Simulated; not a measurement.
# HfO2: the cell at several levels of theory, part 3 of 3

Plane waves.

**4. Relaxation with PBEsol**

The cell of step 2 is the starting point.

Input file input.yaml:

```yaml
crystal:
  lattice:
    - [5.1608841676, 0.0, -0.0050026672]
    - [0.0, 5.2119368214, 0.0]
    - [-0.892752069, 0.0, 5.2767739358]
  atoms:
    - { symbol: Hf, position: [0.275744311, 0.4571246299, 0.7083648825] }
    - { symbol: Hf, position: [0.724255689, 0.9571246299, 0.7916351175] }
    - { symbol: Hf, position: [0.724255689, 0.5428753701, 0.2916351175] }
    - { symbol: Hf, position: [0.275744311, 0.0428753701, 0.2083648825] }
    - { symbol: O, position: [0.4491506171, 0.7427916634, 0.9766595792] }
    - { symbol: O, position: [0.5508493829, 0.2427916634, 0.5233404208] }
    - { symbol: O, position: [0.5508493829, 0.2572083366, 0.0233404208] }
    - { symbol: O, position: [0.4491506171, 0.7572083366, 0.4766595792] }
    - { symbol: O, position: [0.0671677344, 0.3286976258, 0.3483734164] }
    - { symbol: O, position: [0.9328322656, 0.8286976258, 0.1516265836] }
    - { symbol: O, position: [0.9328322656, 0.6713023742, 0.6516265836] }
    - { symbol: O, position: [0.0671677344, 0.1713023742, 0.8483734164] }
kpoints:
  mp_grid: { grid: [4, 4, 4] }
hamiltonian:
  xc: pbesol
scf:
  occupations: { method: fermi_dirac, width: 0.02 }
relax:
  f_tol: 0.005
  cell: {}
```

The log of the run:

```text
[... 4 set-up lines as earlier in the session ...]
Functional definition: PBEsol
  exchange = pbesol_x
  correlation = pbesol_c
Crystal: 12 atoms, lattice volume = 141.912 Å³
Basis set: ecut = 420 eV, 2773 PW (Γ), exchange–correlation on 72×72×72 points (8 copies of the dense FFT grid, shifted against one another)
Bands: 92, of which v1, the nominal top of the filled ones, is band 76 counted from 1 (75 counted from 0)
[... 2 set-up lines as earlier in the session ...]
k-points: 30 of 64
[... 3 set-up lines as earlier in the session ...]
PAW frozen core: Hf, regenerated for the run's functional, and the local potential with it (the file was generated under x = pbe(κ = 0.804, μ = 0.2195149727645171), c = pbe(β = 0.06672455060314922))
PAW frozen core: O, regenerated for the run's functional, and the local potential with it (the file was generated under x = pbe(κ = 0.804, μ = 0.2195149727645171), c = pbe(β = 0.06672455060314922))
[... 4 set-up lines as earlier in the session ...]
Functional: x = pbesol(κ = 0.804, μ = 0.12345679012345678), c = pbesol(β = 0.046)
SCF iter   1: F=—  HF=-66901.146762 eV  |F-HF|=—  |Δ(HF+E_count)|=         —  Δρ=1.86e-2  dr2=4.04e-1  ethr=1.77e-3  ⟨swp⟩=6.0  Hψ=8629  notcnv=0  defer=58
preconditioner: auto → Resta (q_TF=auto, 2.760 Å⁻¹)  ε∞=5.3  [insulator: Δε(μ)=3.724 eV  Ē_g=17.951 eV  σ=0.020 eV  W_gap=1.00  n_scr=52 (ndim 8)  ℏωp=37.4 eV  f_vac=0.081  D(μ)=0.00/eV (n_scr^D=0)  ε∞_Penn≈5.3]
SCF iter   2: F=—  HF=-66901.046583 eV  |F-HF|=—  |Δ(HF+E_count)|=   1.00e-1  Δρ=3.14e-3  dr2=5.43e-3  ethr=2.66e-4  ⟨swp⟩=2.0  Hψ=4954  notcnv=0  defer=360
SCF iter   3: F=—  HF=-66901.047078 eV  |F-HF|=—  |Δ(HF+E_count)|=   4.96e-4  Δρ=1.50e-3  dr2=1.63e-3  ethr=3.57e-6  ⟨swp⟩=2.0  Hψ=4282  notcnv=0  defer=360
SCF iter   4: F=—  HF=-66901.048032 eV  |F-HF|=—  |Δ(HF+E_count)|=   9.54e-4  Δρ=6.10e-4  dr2=3.63e-4  ethr=1.07e-6  ⟨swp⟩=2.7  Hψ=4954  notcnv=0  defer=360
SCF iter   5: F=—  HF=-66901.046804 eV  |F-HF|=—  |Δ(HF+E_count)|=   1.23e-3  Δρ=1.40e-4  dr2=2.47e-5  ethr=2.39e-7  ⟨swp⟩=2.7  Hψ=5516  notcnv=0  defer=360
SCF iter   6: F=—  HF=-66901.047655 eV  |F-HF|=—  |Δ(HF+E_count)|=   8.51e-4  Δρ=2.54e-5  dr2=9.94e-7  ethr=1.63e-8  ⟨swp⟩=2.0  Hψ=4680  notcnv=0  defer=360
SCF iter   7: F=-66901.047656 eV  HF=-66901.047656 eV  |F-HF|=5.18e-8  |Δ(HF+E_count)|=   7.43e-7  Δρ=6.19e-6  dr2=7.07e-8  ethr=6.58e-11  ⟨swp⟩=5.0  Hψ=10991  notcnv=0
SCF 1 converged in 7 iterations: F = -66901.047656 eV  dr2 = 7.07e-8
relax step   1: F+E_penalty+E_count = -66901.04765555 eV  Δ(F+E_penalty+E_count) = +0.000e0 eV  max|allowed force component| = 7.954e-2 eV/Å  Δτ_max = 0.0000 Å  P = -7.111 GPa  Ω = 141.912 Å³  (7 SCF iters, dr2 threshold 1.00e-7 eV, accepted)
Crystal: 12 atoms, lattice volume = 136.415 Å³
Basis set: ecut = 420 eV, 2677 PW (Γ), exchange–correlation on 72×72×72 points (8 copies of the dense FFT grid, shifted against one another)
Initial density: handed on by an earlier stage of this run
Initial wavefunctions: those handed on with the density
iter 1 solved again at ethr=2.32e-5 eV; its pass at ethr=3.10e-3 eV (dr2=3.52e-2 eV) is discarded
SCF iter   1: F=—  HF=-66901.176374 eV  |F-HF|=—  |Δ(HF+E_count)|=         —  Δρ=5.17e-3  dr2=3.53e-2  ethr=2.32e-5  ⟨swp⟩=4.7  Hψ=11016  notcnv=0  defer=4
preconditioner: auto → Resta (q_TF=auto, 2.778 Å⁻¹)  ε∞=5.4  [insulator: Δε(μ)=3.926 eV  Ē_g=18.199 eV  σ=0.020 eV  W_gap=1.00  n_scr=48 (ndim 8)  ℏωp=38.2 eV  f_vac=0.066  D(μ)=0.00/eV (n_scr^D=0)  ε∞_Penn≈5.4]
SCF iter   2: F=—  HF=-66901.168751 eV  |F-HF|=—  |Δ(HF+E_count)|=   7.62e-3  Δρ=2.48e-3  dr2=1.13e-2  ethr=2.32e-5  ⟨swp⟩=2.1  Hψ=3877  notcnv=0
SCF iter   3: F=—  HF=-66901.166138 eV  |F-HF|=—  |Δ(HF+E_count)|=   2.61e-3  Δρ=1.16e-3  dr2=2.24e-3  ethr=7.44e-6  ⟨swp⟩=3.2  Hψ=5498  notcnv=0
SCF iter   4: F=—  HF=-66901.164192 eV  |F-HF|=—  |Δ(HF+E_count)|=   1.95e-3  Δρ=3.79e-4  dr2=2.58e-4  ethr=1.47e-6  ⟨swp⟩=2.0  Hψ=4960  notcnv=0
SCF iter   5: F=—  HF=-66901.165094 eV  |F-HF|=—  |Δ(HF+E_count)|=   9.02e-4  Δρ=2.17e-4  dr2=5.93e-5  ethr=1.70e-7  ⟨swp⟩=2.0  Hψ=4441  notcnv=0
SCF iter   6: F=—  HF=-66901.165076 eV  |F-HF|=—  |Δ(HF+E_count)|=   1.77e-5  Δρ=8.60e-5  dr2=1.07e-5  ethr=3.90e-8  ⟨swp⟩=2.0  Hψ=5040  notcnv=0
SCF iter   7: F=-66901.165080 eV  HF=-66901.165079 eV  |F-HF|=5.66e-7  |Δ(HF+E_count)|=   3.08e-6  Δρ=2.86e-5  dr2=1.07e-6  ethr=7.89e-10  ⟨swp⟩=2.7  Hψ=10320  notcnv=0
SCF 2 converged in 7 iterations: F = -66901.165080 eV  dr2 = 1.07e-6
relax step   2: F+E_penalty+E_count = -66901.16507992 eV  Δ(F+E_penalty+E_count) = -1.174e-1 eV  max|allowed force component| = 6.560e-2 eV/Å  Δτ_max = 0.0111 Å  P = +2.074 GPa  Ω = 136.415 Å³  energy of the carried Pulay correction = +2.863e-2 eV  (7 SCF iters, dr2 threshold 1.20e-6 eV, accepted)
Crystal: 12 atoms, lattice volume = 137.629 Å³
Basis set: ecut = 420 eV, 2687 PW (Γ), exchange–correlation on 72×72×72 points (8 copies of the dense FFT grid, shifted against one another)
iter 1 solved again at ethr=1.98e-6 eV; its pass at ethr=3.10e-3 eV (dr2=3.01e-3 eV) is discarded
SCF iter   1: F=—  HF=-66901.167113 eV  |F-HF|=—  |Δ(HF+E_count)|=         —  Δρ=1.46e-3  dr2=2.44e-3  ethr=1.98e-6  ⟨swp⟩=2.0  Hψ=11341  notcnv=0
preconditioner: auto → Resta (q_TF=auto, 2.774 Å⁻¹)  ε∞=5.4  [insulator: Δε(μ)=3.993 eV  Ē_g=18.135 eV  σ=0.020 eV  W_gap=1.00  n_scr=48 (ndim 8)  ℏωp=38.0 eV  f_vac=0.076  D(μ)=0.00/eV (n_scr^D=0)  ε∞_Penn≈5.4]
SCF iter   2: F=—  HF=-66901.167253 eV  |F-HF|=—  |Δ(HF+E_count)|=   1.40e-4  Δρ=7.18e-4  dr2=6.97e-4  ethr=1.61e-6  ⟨swp⟩=2.6  Hψ=4700  notcnv=0
SCF iter   3: F=—  HF=-66901.167187 eV  |F-HF|=—  |Δ(HF+E_count)|=   6.60e-5  Δρ=2.79e-4  dr2=1.25e-4  ethr=4.59e-7  ⟨swp⟩=3.0  Hψ=5006  notcnv=0
SCF iter   4: F=—  HF=-66901.167156 eV  |F-HF|=—  |Δ(HF+E_count)|=   3.05e-5  Δρ=9.48e-5  dr2=1.70e-5  ethr=8.22e-8  ⟨swp⟩=2.0  Hψ=4901  notcnv=0
SCF iter   5: F=—  HF=-66901.167160 eV  |F-HF|=—  |Δ(HF+E_count)|=   4.18e-6  Δρ=5.94e-5  dr2=4.08e-6  ethr=1.12e-8  ⟨swp⟩=2.0  Hψ=4443  notcnv=0
SCF iter   6: F=-66901.167160 eV  HF=-66901.167160 eV  |F-HF|=8.34e-8  |Δ(HF+E_count)|=   5.82e-7  Δρ=2.49e-5  dr2=9.24e-7  ethr=7.89e-10  ⟨swp⟩=5.0  Hψ=10519  notcnv=0
SCF 3 converged in 6 iterations: F = -66901.167160 eV  dr2 = 9.24e-7
relax step   3: F+E_penalty+E_count = -66901.16715979 eV  Δ(F+E_penalty+E_count) = -2.080e-3 eV  max|allowed force component| = 2.543e-2 eV/Å  Δτ_max = 0.0056 Å  P = +0.000 GPa  Ω = 137.629 Å³  energy of the carried Pulay correction = +2.221e-2 eV  (6 SCF iters, dr2 threshold 1.20e-6 eV, accepted)
[... 11 lines left out ...]
relax step   4: F+E_penalty+E_count = -66901.16991985 eV  Δ(F+E_penalty+E_count) = -2.760e-3 eV  max|allowed force component| = 3.293e-2 eV/Å  Δτ_max = 0.0236 Å  P = -0.064 GPa  Ω = 137.470 Å³  energy of the carried Pulay correction = +2.304e-2 eV  (6 SCF iters, dr2 threshold 3.03e-7 eV, accepted)
[... 11 lines left out ...]
relax step   5: F+E_penalty+E_count = -66901.17071874 eV  Δ(F+E_penalty+E_count) = -7.989e-4 eV  max|allowed force component| = 3.253e-2 eV/Å  Δτ_max = 0.0147 Å  P = -0.126 GPa  Ω = 137.413 Å³  energy of the carried Pulay correction = +2.334e-2 eV  (6 SCF iters, dr2 threshold 2.79e-7 eV, accepted)
[... 9 lines left out ...]
relax step   6: F+E_penalty+E_count = -66901.17191581 eV  Δ(F+E_penalty+E_count) = -1.197e-3 eV  max|allowed force component| = 9.526e-3 eV/Å  Δτ_max = 0.0103 Å  P = -0.004 GPa  Ω = 137.300 Å³  energy of the carried Pulay correction = +2.394e-2 eV  (5 SCF iters, dr2 threshold 2.46e-7 eV, accepted)
[... 10 lines left out ...]
relax step   7: F+E_penalty+E_count = -66901.17198387 eV  Δ(F+E_penalty+E_count) = -6.806e-5 eV  max|allowed force component| = 1.666e-3 eV/Å  Δτ_max = 0.0009 Å  P = -0.000 GPa  Ω = 137.292 Å³  energy of the carried Pulay correction = +2.398e-2 eV  (6 SCF iters, dr2 threshold 5.67e-9 eV, accepted)
[... 11 lines left out ...]
relax step   8: F+E_penalty+E_count = -66901.15191383 eV  Δ(F+E_penalty+E_count) = +2.007e-2 eV  max|allowed force component| = 3.202e-3 eV/Å  Δτ_max = 0.0000 Å  P = -0.259 GPa  Ω = 137.292 Å³  stress off target by 2.81e-1 GPa  SCF on the basis re-selected at this cell (its energy is not comparable with the rows above)  (7 SCF iters)
[... 10 lines left out ...]
relax step   9: F+E_penalty+E_count = -66901.15303880 eV  Δ(F+E_penalty+E_count) = -1.125e-3 eV  max|allowed force component| = 1.811e-3 eV/Å  Δτ_max = 0.0048 Å  P = +0.002 GPa  Ω = 137.111 Å³  energy of the carried Pulay correction = +9.575e-4 eV  (5 SCF iters, dr2 threshold 1.98e-7 eV, accepted)
iter 1 solved again at ethr=5.66e-8 eV; its pass at ethr=3.10e-3 eV (dr2=8.60e-5 eV) is discarded
SCF iter   1: F=—  HF=-66901.151324 eV  |F-HF|=—  |Δ(HF+E_count)|=         —  Δρ=1.96e-5  dr2=1.90e-7  ethr=5.66e-8  ⟨swp⟩=4.0  Hψ=17506  notcnv=0
preconditioner: auto → Resta (q_TF=auto, 2.776 Å⁻¹)  ε∞=5.4  [insulator: Δε(μ)=3.967 eV  Ē_g=18.149 eV  σ=0.020 eV  W_gap=1.00  n_scr=48 (ndim 8)  ℏωp=38.1 eV  f_vac=0.072  D(μ)=0.00/eV (n_scr^D=0)  ε∞_Penn≈5.4]
SCF iter   2: F=—  HF=-66901.152098 eV  |F-HF|=—  |Δ(HF+E_count)|=   7.75e-4  Δρ=8.97e-6  dr2=6.18e-8  ethr=1.25e-10  ⟨swp⟩=2.8  Hψ=5152  notcnv=0
SCF iter   3: F=—  HF=-66901.152098 eV  |F-HF|=—  |Δ(HF+E_count)|=   4.10e-9  Δρ=5.32e-6  dr2=2.05e-8  ethr=4.06e-11  ⟨swp⟩=2.0  Hψ=4058  notcnv=0
SCF iter   4: F=—  HF=-66901.152098 eV  |F-HF|=—  |Δ(HF+E_count)|=   1.25e-8  Δρ=1.40e-6  dr2=2.92e-9  ethr=1.35e-11  ⟨swp⟩=2.3  Hψ=4096  notcnv=0
SCF iter   5: F=—  HF=-66901.152098 eV  |F-HF|=—  |Δ(HF+E_count)|=  2.91e-11  Δρ=6.27e-7  dr2=7.51e-10  ethr=1.92e-12  ⟨swp⟩=2.0  Hψ=4589  notcnv=0
SCF iter   6: F=-66901.152098 eV  HF=-66901.152098 eV  |F-HF|=0.00e0  |Δ(HF+E_count)|=  1.75e-10  Δρ=2.04e-7  dr2=5.84e-11  ethr=1.00e-12  ⟨swp⟩=3.2  Hψ=10673  notcnv=0
SCF 10 converged in 6 iterations: F = -66901.152098 eV  dr2 = 5.84e-11
relax step  10: F+E_penalty+E_count = -66901.15209832 eV  Δ(F+E_penalty+E_count) = +9.405e-4 eV  max|allowed force component| = 1.664e-3 eV/Å  Δτ_max = 0.0000 Å  P = -0.005 GPa  Ω = 137.111 Å³  stress off target by 1.28e-2 GPa  SCF on the basis re-selected at this cell (its energy is not comparable with the rows above)  (6 SCF iters)
basis re-selected at this cell: Δ(F+E_penalty+E_count) = +9.405e-4 eV, ΔP = -0.007 GPa vs the last step (what re-selecting the basis moved, of the pressure what is left beyond the Pulay correction that the steps carried, after the strain that the cell walked since its last selection, with what the two solves' SCF thresholds leave and, on support functions, any second-order correction that the steps lacked; it is no measure of the basis error at this ecutwfc). This SCF's stress stands 1.28e-2 GPa from its target on what of the cell is left free (relax.cell.stress_tol is 5.00e-2 GPa) and its largest allowed force component is 1.66e-3 eV/Å (relax.f_tol is 5.00e-3 eV/Å): within both
SCF converged after 6 iterations
Free energy (F): -66901.152098 eV
Harris-Foulkes:  -66901.152098 eV  (|F-HF|=0.00e0)
Internal energy: -66901.152098 eV  (E = F + TS)
E sigma→0 (E₀):  -66901.152098 eV
Fermi energy:    16.153859 eV
--- Per-component energies (eV) ---
  E_band       = 21.144560
  E_kinetic    = 3087.578296
  E_local      = -24509.778795  (includes V_loc(G=0)·N_el)
  E_nonlocal   = -4561.859086
  E_hartree    = 11209.676052
  E_xc         = -1774.185871
  E_vxc        = -1812.881025  (∫ρ·V_xc dr)
  E_paw        = -28447.486902  (= ΣΔE_a)
  E_vpaw       = 5398.713413  (= ΣTr[D̂ρ^β])
  E_aug_tail   = 0.019765  (compensation charges beyond the density's cutoff)
  E_ewald      = -21910.402228
  E_core_change = 5.286670  (= ΣΔE_core)
  E_smearing   = -0.000000  (= −TS)
  E_closure    = 0.000000  (closes the sum)
  Σ components = -66901.152098   (vs F -66901.152098, Δ=0.00e0)
--- Forces (eV/Å), atoms counted from 1 ---
  atom   1  Hf     0.00166351     0.00117113     0.00123941
  atom   2  Hf    -0.00166351     0.00117113    -0.00123941
  atom   3  Hf    -0.00166351    -0.00117113    -0.00123941
  atom   4  Hf     0.00166351    -0.00117113     0.00123941
  atom   5  O     -0.00132508     0.00018260    -0.00036156
  atom   6  O      0.00132508     0.00018260     0.00036156
  atom   7  O      0.00132508    -0.00018260     0.00036156
  atom   8  O     -0.00132508    -0.00018260    -0.00036156
  atom   9  O     -0.00047612     0.00032262    -0.00135863
  atom  10  O      0.00047612     0.00032262     0.00135863
  atom  11  O      0.00047612    -0.00032262     0.00135863
  atom  12  O     -0.00047612    -0.00032262    -0.00135863
  max |Σ_I F_I| component: 8.67e-19 eV/Å
--- Stress (GPa, compression-positive) ---
       -0.000272       0.000000       0.007036
        0.000000      -0.004669       0.000000
        0.007036       0.000000      -0.008880
  P = ⅓ Tr σ = -0.0046 GPa (-0.046 kbar)
--- Band table (eV; the first three rows and the last of 30) ---
  k-point 0: bands = ["-46.0712", "-46.0495", "-46.0462", "-46.0454", "-15.2197", "-15.1871", "-15.1636", "-14.9515", "-14.8891", "-14.8525", "-14.8172", "-14.7838", "-14.7513", "-14.7403", "-14.6899", "-14.6328", "-3.9325", "-2.5588", "-2.3903", "-2.3872", "-1.8685", "-1.8390", "-1.7048", "-1.6009", "4.0385", "4.0489", "4.0521", "4.0522", "4.0601", "4.0618", "4.0682", "4.0724", "4.0738", "4.0740", "4.0777", "4.0803", "4.0805", "4.0807", "4.0856", "4.0880", "4.0949", "4.0956", "4.0982", "4.1015", "4.1034", "4.1127", "4.1128", "4.1231", "4.1297", "4.1456", "4.1560", "4.1871", "8.5837", "8.6542", "9.2324", "9.4421", "9.5327", "9.8864", "10.7322", "11.0171", "11.1446", "11.3261", "11.3837", "11.5766", "12.0786", "12.2280", "12.2595", "12.2781", "12.4933", "13.0092", "13.0258", "13.1215", "13.5918", "13.6652", "13.9860", "14.1686", "18.6136", "19.2543", "19.3440", "19.6581", "19.8527", "20.0419", "20.2725", "20.5975", "20.7006", "20.9219", "21.4244", "21.6318", "21.8694", "22.2306", "22.5325", "22.9572"]
  k-point 1: bands = ["-46.0678", "-46.0521", "-46.0463", "-46.0461", "-15.1790", "-15.1333", "-15.1224", "-14.9947", "-14.9400", "-14.8234", "-14.8195", "-14.8050", "-14.7550", "-14.7306", "-14.6999", "-14.6939", "-3.6845", "-2.5065", "-2.4992", "-2.3797", "-1.9724", "-1.8422", "-1.8003", "-1.6394", "4.0367", "4.0434", "4.0516", "4.0550", "4.0556", "4.0623", "4.0701", "4.0711", "4.0746", "4.0758", "4.0770", "4.0787", "4.0810", "4.0836", "4.0846", "4.0908", "4.0926", "4.0956", "4.0962", "4.1006", "4.1072", "4.1073", "4.1212", "4.1231", "4.1327", "4.1439", "4.1515", "4.1738", "8.7579", "8.9807", "9.5099", "9.5984", "9.8169", "10.0635", "10.4627", "10.7786", "10.7916", "11.2850", "11.5401", "11.6066", "11.8172", "12.0934", "12.1674", "12.3483", "12.6062", "12.7059", "12.8524", "13.2012", "13.3313", "13.5903", "13.8031", "13.9670", "18.7061", "19.0530", "19.2583", "19.6860", "20.0785", "20.1534", "20.6751", "20.8290", "20.9134", "21.0744", "21.2531", "21.6613", "22.1050", "22.3609", "22.3784", "23.0342"]
  k-point 2: bands = ["-46.0598", "-46.0598", "-46.0464", "-46.0464", "-15.0802", "-15.0802", "-15.0612", "-15.0612", "-14.9473", "-14.9473", "-14.7818", "-14.7818", "-14.7686", "-14.7686", "-14.7183", "-14.7183", "-3.0777", "-3.0777", "-2.3923", "-2.3923", "-1.9381", "-1.9381", "-1.7748", "-1.7748", "4.0360", "4.0360", "4.0548", "4.0548", "4.0603", "4.0603", "4.0689", "4.0689", "4.0719", "4.0719", "4.0781", "4.0781", "4.0842", "4.0842", "4.0876", "4.0876", "4.0923", "4.0923", "4.0968", "4.0968", "4.1121", "4.1121", "4.1316", "4.1316", "4.1391", "4.1391", "4.1463", "4.1463", "9.2526", "9.2526", "9.8074", "9.8074", "9.9928", "9.9928", "10.5502", "10.5502", "10.9066", "10.9066", "11.3278", "11.3278", "11.7470", "11.7470", "12.2028", "12.2028", "12.5676", "12.5676", "13.1720", "13.1720", "13.2898", "13.2898", "13.6803", "13.6803", "18.8601", "18.8601", "19.3742", "19.3742", "20.2877", "20.2877", "20.8943", "20.8943", "21.0990", "21.0990", "21.8619", "21.8619", "22.0800", "22.0800", "22.9252", "22.9252"]
  k-point 29: bands = ["-46.0562", "-46.0562", "-46.0499", "-46.0499", "-15.1995", "-15.1995", "-15.1630", "-15.1630", "-14.8115", "-14.8115", "-14.7505", "-14.7505", "-14.7444", "-14.7444", "-14.6806", "-14.6806", "-3.0204", "-3.0204", "-2.6844", "-2.6844", "-1.7612", "-1.7612", "-1.7026", "-1.7026", "4.0470", "4.0470", "4.0540", "4.0540", "4.0623", "4.0623", "4.0637", "4.0637", "4.0806", "4.0806", "4.0808", "4.0808", "4.0846", "4.0846", "4.0891", "4.0891", "4.0922", "4.0922", "4.0926", "4.0926", "4.1042", "4.1042", "4.1178", "4.1178", "4.1329", "4.1329", "4.1488", "4.1488", "9.5557", "9.5557", "9.7936", "9.7936", "10.1575", "10.1575", "10.5245", "10.5245", "11.2447", "11.2447", "11.3559", "11.3559", "11.8068", "11.8068", "11.8393", "11.8393", "12.5712", "12.5712", "12.9432", "12.9432", "13.0828", "13.0828", "13.4397", "13.4397", "18.6838", "18.6838", "19.3948", "19.3948", "19.8063", "19.8063", "20.2729", "20.2729", "21.2450", "21.2450", "21.2829", "21.2829", "22.4661", "22.4661", "23.3145", "23.3145"]
--- Relaxed structure (8 steps of the walk, 8 accepted, 2 SCFs on fresh bases) ---
  F+E_penalty+E_count = -66901.15209832 eV   max|allowed force component| = 1.664e-3 eV/Å   (the final SCF, on the basis selected at the relaxed cell)
  cell:  # Å, volume = 137.1106 Å³
    - [5.09613371517394, 1.1062615501543606e-17, -0.0023618711362241255]
    - [1.117936976967749e-17, 5.1766304768943305, 7.551846460845644e-18]
    - [-0.8789277416619911, 5.730879345489635e-18, 5.197769654904165]
  atoms:
    - { symbol: Hf, position: [0.27713129370673445, 0.4570197652204413, 0.7081687257599841] }
    - { symbol: Hf, position: [0.7228687062932657, 0.9570197652204413, 0.7918312742400164] }
    - { symbol: Hf, position: [0.7228687062932656, 0.5429802347795587, 0.2918312742400159] }
    - { symbol: Hf, position: [0.27713129370673434, 0.04298023477955876, 0.20816872575998407] }
    - { symbol: O, position: [0.4471845991306572, 0.7418445005463898, 0.9799454579002568] }
    - { symbol: O, position: [0.5528154008693427, 0.24184450054638976, 0.520054542099743] }
    - { symbol: O, position: [0.5528154008693427, 0.25815549945361027, 0.020054542099743104] }
    - { symbol: O, position: [0.44718459913065733, 0.7581554994536104, 0.4799454579002571] }
    - { symbol: O, position: [0.07108357840580652, 0.33705035931717015, 0.3411316248110167] }
    - { symbol: O, position: [0.9289164215941933, 0.8370503593171703, 0.15886837518898322] }
    - { symbol: O, position: [0.9289164215941933, 0.6629496406828299, 0.6588683751889833] }
    - { symbol: O, position: [0.07108357840580655, 0.16294964068282983, 0.8411316248110169] }
```

It took 16 s on 1 × NVIDIA H100 80GB HBM3 with 2 threads of AMD EPYC 7R13 (Zen 3), shared host; peak host memory 1.3 GiB.

Step by step:

```csv
step,energy change (meV/atom),largest force (eV/Å),pressure (GPa),volume (Å³/atom)
1,0.0,0.0795,-7.11,11.826
2,-9.8,0.0656,2.07,11.368
3,-10.0,0.0254,0.00,11.469
4,-10.2,0.0329,-0.06,11.456
5,-10.3,0.0325,-0.13,11.451
6,-10.4,0.0095,0.00,11.442
7,-10.4,0.0017,0.00,11.441
8,-8.7,0.0032,-0.26,11.441
9,-8.8,0.0018,0.00,11.426
10,-8.7,0.0017,0.00,11.426
```

Steps 8, 10 solve the same cell on a plane-wave basis chosen anew, so the energy can jump there without a move.

The table lists every geometry solved, with passes on a fresh basis, whose energies don't compare exactly with the rows above.

```
                       before   after   change
                a (Å)   5.161   5.096  -1.25 %
                b (Å)   5.212   5.177  -0.68 %
                c (Å)   5.352   5.272  -1.50 %
                β (°)  99.658  99.624  -0.03 %
     volume (Å³/atom)  11.826  11.426  -3.38 %
shortest distance (Å)   2.052   2.039  -0.63 %
          space group  P2_1/c  P2_1/c     same
```

**5. The cells side by side**

This closing draws on all 3 parts.

| level | a (Å) | b (Å) | c (Å) | β (°) | volume (Å³/atom) | space group | SCF geometries |
| --- | --- | --- | --- | --- | --- | --- | --- |
| PBE | 5.161 | 5.212 | 5.352 | 99.658 | 11.826 | P2_1/c | 10 |
| r2SCAN | 5.114 | 5.181 | 5.295 | 99.455 | 11.533 | P2_1/c | 8 |
| PBEsol | 5.096 | 5.177 | 5.272 | 99.624 | 11.426 | P2_1/c | 10 |

**Reading.** From the start to the first minimum the volume moved by +4.0 %. The volume runs from PBEsol (least) to PBE (most), a spread of 3.5 %, or 1.2 % in length if all axes shared it alike. The meshes differ: PBE 6×6×6, r2SCAN 4×4×4, PBEsol 4×4×4.
